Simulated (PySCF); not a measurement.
# GeSe (SMILES [Ge-]#[Se+]) at CCSD(T)/STO-6G

Aim: the vertical ionisation energy of GeSe at CCSD(T)/STO-6G, from 2 runs. Input form: a Python script.

The results are computed with PySCF 2.14.0.

19 further runs of the same task are left out: 11 that didn't finish, 8 set aside as unsound or not needed.

## (1) The system as given

GeSe: 2 atoms, total charge 0, spin state singlet. As SMILES, `[Ge-]#[Se+]`. Geometry: the measured bond length.

Bond lengths: Ge1–Se2 2.135 Å.

## (2) A single-point energy at CCSD(T)/STO-6G

The input, start.xyz:

```xyz
2
GeSe
Ge     0.000000     0.000000     0.000000
Se     0.000000     0.000000     2.134629
```

The input, run.py:

```python
from pyscf import gto, cc

system = gto.Mole()
system.atom = 'start.xyz'
system.max_memory = 1860
system.charge = 0
system.verbose = 4
system.basis = 'sto-6g'
system.build()

hf = system.RHF()
hf.conv_tol = 1e-10
hf.kernel()
if not hf.converged:
    hf = hf.newton().run(hf.mo_coeff, hf.mo_occ)

mycc = cc.CCSD(hf, frozen=18)
mycc.kernel()
e_t = mycc.ccsd_t()
energy = mycc.e_tot + e_t
print(f'total energy: {energy:.8f} hartree')
```

Run with:

```console
$ OMP_NUM_THREADS=1 python run.py
```

The log of the run:

```text
PySCF version 2.14.0

[INPUT] num. atoms = 2
[INPUT] num. electrons = 66
[INPUT] charge = 0
[INPUT] spin (= nelec alpha-beta = 2S) = 0
[INPUT] symmetry False subgroup None
[INPUT] Mole.unit = angstrom
[INPUT] Symbol           X                Y                Z      unit          X                Y                Z       unit  Magmom
[INPUT]  1 Ge     0.000000000000   0.000000000000   0.000000000000 AA    0.000000000000   0.000000000000   0.000000000000 Bohr   0.0
[INPUT]  2 Se     0.000000000000   0.000000000000   2.134629000000 AA    0.000000000000   0.000000000000   4.033864187554 Bohr   0.0

nuclear repulsion = 269.716566898023
number of shells = 16
number of NR pGTOs = 216
number of NR cGTOs = 36
basis = sto-6g
ecp = {}

[... 37 lines left out ...]
converged SCF energy = -4451.96404827058
[... 12 lines left out ...]
Init t2, MP2 energy = -4452.03929247667  E_corr(MP2) -0.0752442060861114
[... 12 lines left out ...]
CCSD converged
[... 2 lines left out ...]
total energy: -4452.05223072 hartree
```

Wall time 2.4 s (1 thread of Arm Neoverse V1, shared host); peak memory 0.12 GiB.

## (3) The doublet cation, same level

The input, job.py:

```python
from pyscf import gto, cc

mol = gto.Mole()
mol.atom = '''
Ge   0.000000   0.000000   0.000000
Se   0.000000   0.000000   2.134629
'''
mol.basis = 'sto-6g'
mol.max_memory = 1860
mol.spin = 1
mol.charge = 1
mol.verbose = 3
mol.build()

calc0 = mol.UHF()
calc0.conv_tol = 1e-10
calc0.kernel()
if not calc0.converged:
    calc0 = calc0.newton().run(calc0.mo_coeff, calc0.mo_occ)

mycc = cc.CCSD(calc0, frozen=18)
mycc.kernel()
e_t = mycc.ccsd_t()
e_tot = mycc.e_tot + e_t
print(f'total energy: {e_tot:.8f} hartree')
```

Run with:

```console
$ OMP_NUM_THREADS=1 python job.py
```

The log of the run:

```text
SCF not converged.
SCF energy = -4451.71714907312 after 50 cycles  <S^2> = 0.84602524  2S+1 = 2.0938245
converged SCF energy = -4451.72511971531  <S^2> = 1.5492674  2S+1 = 2.6827354
E(UCCSD) = -4451.811754593643  E_corr = -0.08663487833671846
UCCSD(T) correction = -0.00270087245738299
total energy: -4451.81445547 hartree
```

It took 3.3 s on 1 thread of Arm Neoverse V1, shared host; peak memory 0.12 GiB.

## (4) Summary of results

At CCSD(T)/STO-6G, 18 core orbitals frozen:

```
                                                                  quantity           value
                                                singlet GeSe: total energy  -4452.05223 Eh
                        singlet GeSe: dipole moment (Hartree–Fock density)          2.73 D
                         singlet GeSe: HOMO energy (Hartree–Fock orbitals)        -6.77 eV
                         singlet GeSe: LUMO energy (Hartree–Fock orbitals)         4.44 eV
                       singlet GeSe: HOMO–LUMO gap (Hartree–Fock orbitals)        11.21 eV
                singlet GeSe: correlation energy (18 core orbitals frozen)       -88.2 mEh
                                              singlet GeSe: (T) correction       -8.34 mEh
                                               singlet GeSe: T1 diagnostic           0.022
                                              doublet cation: total energy  -4451.81446 Eh
doublet cation: HOMO energy (Hartree–Fock orbitals) (highest over α and β)       -14.35 eV
 doublet cation: LUMO energy (Hartree–Fock orbitals) (lowest over α and β)        -5.54 eV
              doublet cation: correlation energy (18 core orbitals frozen)       -89.3 mEh
                                            doublet cation: (T) correction       -2.70 mEh
                         doublet cation: ⟨S²⟩ of the reference determinant           1.549
                                             doublet cation: T1 diagnostic           0.059
                        vertical ionisation energy (to the doublet cation)        6.470 eV
```

What this shows: The vertical ionisation energy comes to 6.47 eV (149 kcal/mol). In a minimal basis such a difference can be off by several eV, whatever the method. The T1 diagnostic (singlet GeSe) of 0.022 is above the customary mark for such species, so a single reference may not serve. The triples (singlet GeSe) make up 9.5 % of the correlation energy. ⟨S²⟩ (doublet cation) is 1.55 where a pure doublet has 0.75: the reference is spin-contaminated. The T1 diagnostic (doublet cation) of 0.059 is above the customary mark for such species, so a single reference may not serve.
